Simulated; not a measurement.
A first try at a rigid scan of one bond length of H4InN2, SMILES [NH2][In][NH2], using the DFT code, driven from Python.

`h4inn2.xyz`
```text
7

N    -1.58907    0.54523   -0.46222
In   -0.36041   -0.43798    1.05355
N     1.66677   -0.45380    0.23878
H    -2.59482    0.48050   -0.32885
H    -1.39952    0.07127   -1.34268
H     2.40417   -0.70445    0.89274
H     1.87289    0.49924   -0.05133
```

The script, `scan_h4inn2.py`:
```python
from dataclasses import dataclass

import dft as az
import numpy as np


@dataclass(frozen=True)
class Options:
    basis_set: str = 'def2-SVP'
    functional: str = 'B3LYP'
    kmesh: tuple[int, ...] = (2, 2, 2)


cfg = Options()


def main() -> None:
    mol = az.Crystal.molecule_from_extxyz('h4inn2.xyz')

    symbols = [site.symbol for site in mol.cartesian_sites]
    start = np.array([site.position_ang for site in mol.cartesian_sites])
    axis = (start[5] - start[2]) / np.linalg.norm(start[5] - start[2])
    moving = [5]
    lengths, energies = [0.895, 0.936, 0.976, 1.017, 1.058, 1.098, 1.139, 1.2], []
    for length in lengths:
        xyz = start.copy()
        xyz[moving] += (length - np.linalg.norm(start[5] - start[2])) * axis
        point = az.Crystal.molecule()
        for symbol, place in zip(symbols, xyz):
            point = point.atom(symbol, place.tolist())
        job = (
            point.calculation()
            .basis(gaussian=cfg.basis_set)
            .functional(cfg.functional)
            .spin('collinear', total=1)
            .kpoints(*cfg.kmesh)
        )
        data = job.run(threads=1).report
        energies.append(data['free_energy_ev'])
        print(f'r = {length:6.3f} A  E = {energies[-1]:.5f} eV  <S^2> = {abs(data["mean_field"]["state"]["spin_squared"]):.3f}')

    fit = np.polynomial.Polynomial.fit(lengths, np.array(energies) - min(energies), 4).convert()
    roots = [r.real for r in fit.deriv().roots() if abs(r.imag) < 1e-9 and fit.deriv(2)(r.real) > 0]
    r_e = min(roots, key=lambda r: abs(r - lengths[int(np.argmin(energies))]))
    print(f'minimum of the fit at {r_e:.4f} A, force constant {fit.deriv(2)(r_e):.2f} eV/A^2')


if __name__ == '__main__':
    main()
```

```console
$ python scan_h4inn2.py
Traceback (most recent call last):
  File "scan_h4inn2.py", line 49, in <module>
    main()
    ~~~~^^
  File "scan_h4inn2.py", line 38, in main
    data = job.run(threads=1).report
           ~~~~~~~^^^^^^^^^^^
  ...
dft.RefusalError: invalid value for `basis.gaussian`: such a run doesn't read kpoints; remove what it names
$ echo $?
1
```
(Library frames cut from the traceback.)

Find the fault and give the corrected script.

The fault: a molecule in a Gaussian basis takes no k-points. Mended:

```diff
--- before
+++ after
@@ -10,3 +10,2 @@
     functional: str = 'B3LYP'
-    kmesh: tuple[int, ...] = (2, 2, 2)
 
@@ -35,3 +34,2 @@
             .spin('collinear', total=1)
-            .kpoints(*cfg.kmesh)
         )
```

With that change:

Running `python scan_h4inn2.py` prints:
```text
r =  0.895 A  E = -8217.37245 eV  <S^2> = 0.762
r =  0.936 A  E = -8217.64682 eV  <S^2> = 0.762
r =  0.976 A  E = -8217.79316 eV  <S^2> = 0.762
r =  1.017 A  E = -8217.84664 eV  <S^2> = 0.763
r =  1.058 A  E = -8217.82463 eV  <S^2> = 0.763
r =  1.098 A  E = -8217.74733 eV  <S^2> = 0.763
r =  1.139 A  E = -8217.62462 eV  <S^2> = 0.763
r =  1.200 A  E = -8217.38367 eV  <S^2> = 0.763
minimum of the fit at 1.0237 A, force constant 42.99 eV/A^2
```

Total energies depend on the basis set; only differences at equal settings carry meaning. The rest of the molecule is held rigid at a force-field or estimated start geometry, and the basis set is modest; single-reference methods fail as a bond breaks. def2 sets replace the cores of elements past krypton by effective core potentials. The run takes the species as open-shell (spin multiplicity 2), which needn't be its ground state. b3lyp holds the VWN-RPA fit, as in Gaussian; the form of ORCA and Turbomole is b3lyp5. Spin-orbit coupling of the heavy open-shell atom is left out. Hardware and time: 35 s on 1 thread of Arm Neoverse V1, on a shared host, peak memory 0.25 GiB.
